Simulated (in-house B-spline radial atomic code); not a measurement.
# Nd³⁷⁺: excited configurations

Wanted: excitation energies of Nd³⁷⁺ as differences of total energies (ΔSCF).

Program: in-house B-spline radial atomic code version 1. Level of theory: Dirac-Hartree-Fock, average of configuration, Fermi nucleus, basis-set limit. These are calculated values, not measurements, unless marked.

## Step 1: What is computed

| Property | Result |
| --- | --- |
| element | neodymium (Z = 60) |
| charge | +37 |
| electrons | 23 |
| configuration | [Ar] 3d5 |
| Hamiltonian | Dirac-Coulomb |
| nucleus | Fermi, rms radius 4.912 fm |

The outer shells:

[Ar] 3d5
```
[Ar] core
3d [↑ ][↑ ][↑ ][↑ ][↑ ]
```

The boxes draw the filling by Hund's rule, which heavy ions in jj coupling don't follow; these runs average over all states of the configuration.

Settings of the run:

```ini
Z = 60
electrons = 23.0
configuration = [Ar] 3d5
hamiltonian = dirac
method = hf
spin_polarised = False
nucleus = fermi
rms_radius = 4.9123
mass_number = 142
atomic_mass = 141.907728824
speed_of_light = 137.035999084
```

From the earlier run of the reference: total energy -8635.659870 hartree. Levels, eight at most:

```csv
orbital,occupation,energy (eV),<r> (bohr)
2s1/2,2,-8988.33,0.09975
2p1/2,2,-8595.01,0.08372
2p3/2,4,-8067.61,0.08995
3s1/2,2,-3181.23,0.2527
3p1/2,2,-3016.75,0.2414
3p3/2,4,-2896.31,0.2517
3d3/2,2,-2657.43,0.2204
3d5/2,3,-2630.62,0.2236
```

## Step 2: Run with [Ar] 3d4 6f1

Changes to the settings of step 1:

```diff
@@ -2,3 +2,3 @@
 electrons = 23.0
-configuration = [Ar] 3d5
+configuration = [Ar] 3d4 6f1
 hamiltonian = dirac
```

Results of the run (chosen fields of its result record, rounded):

```text
{
  "status": "converged",
  "scf [iteration, energy, orbital gradient]": [
    [1, -8513.55532169, 5.89],
    [2, -8558.79820956, 0.454],
    [3, -8559.22841325, 0.201],
    [4, -8559.31463383, 0.0892],
    [5, -8559.33593776, 0.0108],
    [6, -8559.33618256, 8.39e-05],
    [7, -8559.33618257, 1.22e-06],
    [8, -8559.33618257, 6.21e-08]
  ],
  "energy [hartree]": {"total": -8559.33618257, "kinetic": 9299.40373051, "nuclear": -19227.2498928, "coulomb": 1516.12073779, "exact_exchange": -147.610758094},
  "breit [hartree]": {"gaunt": 8.57808, "retardation": -0.8605238, "frequency_dependence": -0.1113952},
  "qed [hartree]": {"self_energy": 6.398617, "uehling": -0.9734268, "wichmann_kroll": 0.02760304},
  "recoil [hartree]": 0.02329711,
  "total_with_corrections [hartree]": -8546.25393198,
  "orbitals [hartree, bohr; first row names the columns]": [
    ["name", "occ", "eps", "<r>"],
    ["1s1/2", 2.0, -1681.8629, 0.023623],
    ["2s1/2", 2.0, -333.83891, 0.099663],
    ["2p1/2", 2.0, -319.43673, 0.083634],
    ["2p3/2", 4.0, -300.02864, 0.089849],
    ["3s1/2", 2.0, -119.31678, 0.25124],
    ["3p1/2", 2.0, -113.31548, 0.23979],
    ["3p3/2", 4.0, -108.82369, 0.24992],
    ["3d3/2", 1.6, -100.4105, 0.2183],
    ["3d5/2", 2.4, -99.404907, 0.22144],
    ["6f5/2", 0.42857, -20.665068, 1.2186],
    ["6f7/2", 0.57143, -20.633035, 1.221]
  ],
  "sum_r [bohr^k]": {"-1": 320.4621, "1": 4.855685, "2": 2.561846},
  "energy_minus_base [hartree]": 76.323687,
  "energy_minus_base_with_corrections [hartree]": 76.2771074
}
```

Wall time 1 s (1 thread, shared host).

energy_minus_base is the energy less that of the reference run.

## Step 3: [Ne] 3s2 3p5 3d5 4d1

Changes to the settings of step 2:

```diff
@@ -2,3 +2,3 @@
 electrons = 23.0
-configuration = [Ar] 3d4 6f1
+configuration = [Ne] 3s2 3p5 3d5 4d1
 hamiltonian = dirac
```

Main fields:

```text
{
  "status": "converged",
  "scf [iteration, energy, orbital gradient]": [
    [1, -8530.53089658, 6.91],
    [2, -8577.66794237, 0.607],
    [3, -8578.24920689, 0.266],
    [4, -8578.36221424, 0.117],
    [5, -8578.38896846, 0.0152],
    [6, -8578.38936509, 0.000109],
    [7, -8578.3893651, 1.65e-06],
    [8, -8578.3893651, 8.02e-08]
  ],
  "energy [hartree]": {"total": -8578.3893651, "kinetic": 9313.61117321, "nuclear": -19293.7388248, "coulomb": 1547.34391792, "exact_exchange": -145.605631433},
  "breit [hartree]": {"gaunt": 8.520537, "retardation": -0.8543116, "frequency_dependence": -0.1083012},
  "qed [hartree]": {"self_energy": 6.390907, "uehling": -0.9730837, "wichmann_kroll": 0.02759125},
  "recoil [hartree]": 0.02319226,
  "total_with_corrections [hartree]": -8565.36283392,
  "orbitals [hartree, bohr; first row names the columns]": [
    ["name", "occ", "eps", "<r>"],
    ["1s1/2", 2.0, -1680.5517, 0.02362],
    ["2s1/2", 2.0, -332.10701, 0.099678],
    ["2p1/2", 2.0, -317.71568, 0.083739],
    ["2p3/2", 4.0, -298.29887, 0.08998],
    ["3s1/2", 2.0, -117.77336, 0.2519],
    ["3p1/2", 1.6667, -112.02151, 0.24028],
    ["3p3/2", 3.3333, -107.56342, 0.25045],
    ["3d3/2", 2.0, -98.863564, 0.21891],
    ["3d5/2", 3.0, -97.870199, 0.22205],
    ["4d3/2", 0.4, -50.77533, 0.48587],
    ["4d5/2", 0.6, -50.441724, 0.48976]
  ],
  "sum_r [bohr^k]": {"-1": 321.5703, "1": 4.105263, "2": 1.134129},
  "energy_minus_base [hartree]": 57.2705045,
  "energy_minus_base_with_corrections [hartree]": 57.1682055
}
```

Wall time 0.8 s (1 thread, shared host).

## Step 4: Configuration [Ar] 3d4 7g1

Changes to the settings of step 3:

```diff
@@ -2,3 +2,3 @@
 electrons = 23.0
-configuration = [Ne] 3s2 3p5 3d5 4d1
+configuration = [Ar] 3d4 7g1
 hamiltonian = dirac
```

Main fields:

```text
{
  "status": "converged",
  "scf [iteration, energy, orbital gradient]": [
    [1, -8507.6619144, 5.89],
    [2, -8552.97232142, 0.453],
    [3, -8553.39997882, 0.201],
    [4, -8553.48573965, 0.0892],
    [5, -8553.50695359, 0.0107],
    [6, -8553.5071954, 8.3e-05],
    [7, -8553.50719541, 1.24e-06],
    [8, -8553.50719541, 6.31e-08]
  ],
  "energy [hartree]": {"total": -8553.50719541, "kinetic": 9293.56281291, "nuclear": -19209.2935397, "coulomb": 1509.74692086, "exact_exchange": -147.523389457},
  "breit [hartree]": {"gaunt": 8.577166, "retardation": -0.8602357, "frequency_dependence": -0.1114176},
  "qed [hartree]": {"self_energy": 6.398773, "uehling": -0.9734447, "wichmann_kroll": 0.02760355},
  "recoil [hartree]": 0.02328144,
  "total_with_corrections [hartree]": -8540.42546987,
  "orbitals [hartree, bohr; first row names the columns]": [
    ["name", "occ", "eps", "<r>"],
    ["1s1/2", 2.0, -1682.1641, 0.023623],
    ["2s1/2", 2.0, -334.14318, 0.099662],
    ["2p1/2", 2.0, -319.74092, 0.083633],
    ["2p3/2", 4.0, -300.3328, 0.089848],
    ["3s1/2", 2.0, -119.58448, 0.25118],
    ["3p1/2", 2.0, -113.58601, 0.23972],
    ["3p3/2", 4.0, -109.09103, 0.24984],
    ["3d3/2", 1.6, -100.6872, 0.21822],
    ["3d5/2", 2.4, -99.680783, 0.22136],
    ["7g7/2", 0.44444, -14.822228, 1.6565],
    ["7g9/2", 0.55556, -14.813771, 1.6578]
  ],
  "sum_r [bohr^k]": {"-1": 320.1629, "1": 5.292002, "2": 3.979846},
  "energy_minus_base [hartree]": 82.1526742,
  "energy_minus_base_with_corrections [hartree]": 82.1055695
}
```

Run time: 1.1 s. Hardware: 1 thread, shared host.

Radial density 4πr²n(r) and radial functions P(r) = rR(r):

| r (bohr) | 4πr²n | 3d5/2 | 7g9/2 |
| --- | --- | --- | --- |
| 0.00216 | 11.12 | 0.0001 | 0.0000 |
| 0.00328 | 20.61 | 0.0003 | 0.0000 |
| 0.00496 | 35.46 | 0.0011 | 0.0000 |
| 0.00752 | 55.23 | 0.0035 | 0.0000 |
| 0.0114 | 73.96 | 0.0113 | 0.0000 |
| 0.0173 | 80.75 | 0.0348 | 0.0000 |
| 0.0262 | 73.20 | 0.1007 | 0.0000 |
| 0.0396 | 74.22 | 0.2677 | 0.0002 |
| 0.0601 | 96.24 | 0.6376 | 0.0012 |
| 0.0910 | 87.57 | 1.2722 | 0.0069 |
| 0.138 | 53.95 | 1.9847 | 0.0349 |
| 0.209 | 60.52 | 2.1615 | 0.1424 |
| 0.317 | 31.62 | 1.3957 | 0.4164 |
| 0.480 | 3.103 | 0.4165 | 0.6280 |
| 0.727 | 0.03124 | 0.0384 | -0.1123 |
| 1.10 | 0.3595 | 0.0006 | -0.6002 |
| 1.67 | 0.8209 | 0.0000 | 0.9053 |
| 2.53 | 0.1775 | 0.0000 | 0.4218 |
| 3.83 | 9.970e-05 | 0.0000 | 0.0100 |
| 5.80 | 9.161e-10 | 0.0000 | 0.0000 |

Clear maxima of the radial density (full grid of the record): 0.017, 0.074, 0.21, 0.89, 1.7 bohr.

X-ray form factor of the spherical density:

| sinθ/λ (1/Å) | f (electrons) |
| --- | --- |
| 0 | 23.000 |
| 0.1 | 22.727 |
| 0.2 | 22.107 |
| 0.3 | 21.494 |
| 0.4 | 21.013 |
| 0.6 | 19.933 |
| 0.8 | 18.396 |
| 1 | 16.759 |
| 1.4 | 13.375 |
| 1.8 | 10.472 |
| 2.5 | 7.247 |
| 4 | 4.697 |
| 6 | 2.716 |

## Step 5: [Ne] 3s2 3p5 3d5 6p1

Changes to the settings of step 4:

```diff
@@ -2,3 +2,3 @@
 electrons = 23.0
-configuration = [Ar] 3d4 7g1
+configuration = [Ne] 3s2 3p5 3d5 6p1
 hamiltonian = dirac
```

Main fields:

```text
{
  "status": "converged",
  "scf [iteration, energy, orbital gradient]": [
    [1, -8502.43637959, 6.95],
    [2, -8549.81567046, 0.619],
    [3, -8550.35884647, 0.272],
    [4, -8550.46541869, 0.12],
    [5, -8550.49092737, 0.0151],
    [6, -8550.49128488, 0.000113],
    [7, -8550.4912849, 1.62e-06],
    [8, -8550.4912849, 6.12e-08]
  ],
  "energy [hartree]": {"total": -8550.4912849, "kinetic": 9286.00247315, "nuclear": -19209.3667789, "coulomb": 1518.08372879, "exact_exchange": -145.210707936},
  "breit [hartree]": {"gaunt": 8.511504, "retardation": -0.8519257, "frequency_dependence": -0.1086298},
  "qed [hartree]": {"self_energy": 6.392243, "uehling": -0.973219, "wichmann_kroll": 0.02759528},
  "recoil [hartree]": 0.02318677,
  "total_with_corrections [hartree]": -8537.47052964,
  "orbitals [hartree, bohr; first row names the columns]": [
    ["name", "occ", "eps", "<r>"],
    ["1s1/2", 2.0, -1681.9862, 0.02362],
    ["2s1/2", 2.0, -333.52671, 0.099659],
    ["2p1/2", 2.0, -319.14773, 0.083721],
    ["2p3/2", 4.0, -299.72567, 0.089957],
    ["3s1/2", 2.0, -118.97143, 0.25155],
    ["3p1/2", 1.6667, -113.2373, 0.23988],
    ["3p3/2", 3.3333, -108.76394, 0.25],
    ["3d3/2", 2.0, -100.09959, 0.21867],
    ["3d5/2", 3.0, -99.101694, 0.22181],
    ["6p1/2", 0.33333, -22.936576, 1.2193],
    ["6p3/2", 0.66667, -22.539564, 1.2412]
  ],
  "sum_r [bohr^k]": {"-1": 320.1641, "1": 4.846766, "2": 2.565375},
  "energy_minus_base [hartree]": 85.1685847,
  "energy_minus_base_with_corrections [hartree]": 85.0605098
}
```

Wall time 0.87 s (1 thread, shared host).

## Step 6: [Ar] 3d4 4f1

Changes to the settings of step 5:

```diff
@@ -2,3 +2,3 @@
 electrons = 23.0
-configuration = [Ne] 3s2 3p5 3d5 6p1
+configuration = [Ar] 3d4 4f1
 hamiltonian = dirac
```

Main fields:

```text
{
  "status": "converged",
  "scf [iteration, energy, orbital gradient]": [
    [1, -8540.13724422, 5.89],
    [2, -8585.00500972, 0.456],
    [3, -8585.48401361, 0.201],
    [4, -8585.57836301, 0.0886],
    [5, -8585.60117253, 0.0112],
    [6, -8585.60147001, 7.51e-05],
    [7, -8585.60147001, 8.83e-07],
    [8, -8585.60147001, 7.24e-08]
  ],
  "energy [hartree]": {"total": -8585.60147001, "kinetic": 9325.59341347, "nuclear": -19309.4286794, "coulomb": 1546.28036059, "exact_exchange": -148.046564693},
  "breit [hartree]": {"gaunt": 8.5811, "retardation": -0.8614602, "frequency_dependence": -0.111328},
  "qed [hartree]": {"self_energy": 6.398044, "uehling": -0.9733642, "wichmann_kroll": 0.02760126},
  "recoil [hartree]": 0.02335082,
  "total_with_corrections [hartree]": -8572.51752584,
  "orbitals [hartree, bohr; first row names the columns]": [
    ["name", "occ", "eps", "<r>"],
    ["1s1/2", 2.0, -1680.486, 0.023623],
    ["2s1/2", 2.0, -332.44329, 0.099662],
    ["2p1/2", 2.0, -318.0442, 0.083633],
    ["2p3/2", 4.0, -298.6349, 0.089849],
    ["3s1/2", 2.0, -118.00254, 0.25154],
    ["3p1/2", 2.0, -111.99525, 0.24011],
    ["3p3/2", 4.0, -107.51595, 0.2503],
    ["3d3/2", 1.6, -99.077803, 0.21868],
    ["3d5/2", 2.4, -98.074821, 0.22184],
    ["4f5/2", 0.42857, -46.972501, 0.44147],
    ["4f7/2", 0.57143, -46.876353, 0.44312]
  ],
  "sum_r [bohr^k]": {"-1": 321.8318, "1": 4.082443, "2": 1.093806},
  "energy_minus_base [hartree]": 50.0583996,
  "energy_minus_base_with_corrections [hartree]": 50.0135136
}
```

Wall time 0.92 s (1 thread, shared host).

## Step 7: All configurations in order

| net move | configuration | energy above the reference (eV) | with Breit, QED, recoil (eV) | largest <r> (bohr) |
| --- | --- | --- | --- | --- |
| 3d → 4f | [Ar] 3d4 4f1 | 1362.16 | 1360.94 | 0.443 |
| 3p → 4d | [Ne] 3s2 3p5 3d5 4d1 | 1558.41 | 1555.63 | 0.490 |
| 3d → 6f | [Ar] 3d4 6f1 | 2076.87 | 2075.61 | 1.22 |
| 3d → 7g | [Ar] 3d4 7g1 | 2235.49 | 2234.21 | 1.66 |
| 3p → 6p | [Ne] 3s2 3p5 3d5 6p1 | 2317.56 | 2314.61 | 1.24 |

Quantum defects of the promoted electron, δ = n − ζ/√(−2ε) with ζ = 38 and ε its orbital energy in hartree:

| promotion | δ |
| --- | --- |
| 3d → 4f | 0.077 |
| 3p → 4d | 0.222 |
| 3d → 6f | 0.087 |
| 3d → 7g | 0.020 |
| 3p → 6p | 0.357 |

**Reading.** The lowest of them is 3d → 4f at 1362.16 eV and the highest 3p → 6p at 2317.56 eV. Two partly filled shells share a symmetry and can mix in the average, which may lower the energy, for: 3p → 4d; 3p → 6p. These are averages over configurations, without correlation, not spectroscopic levels.
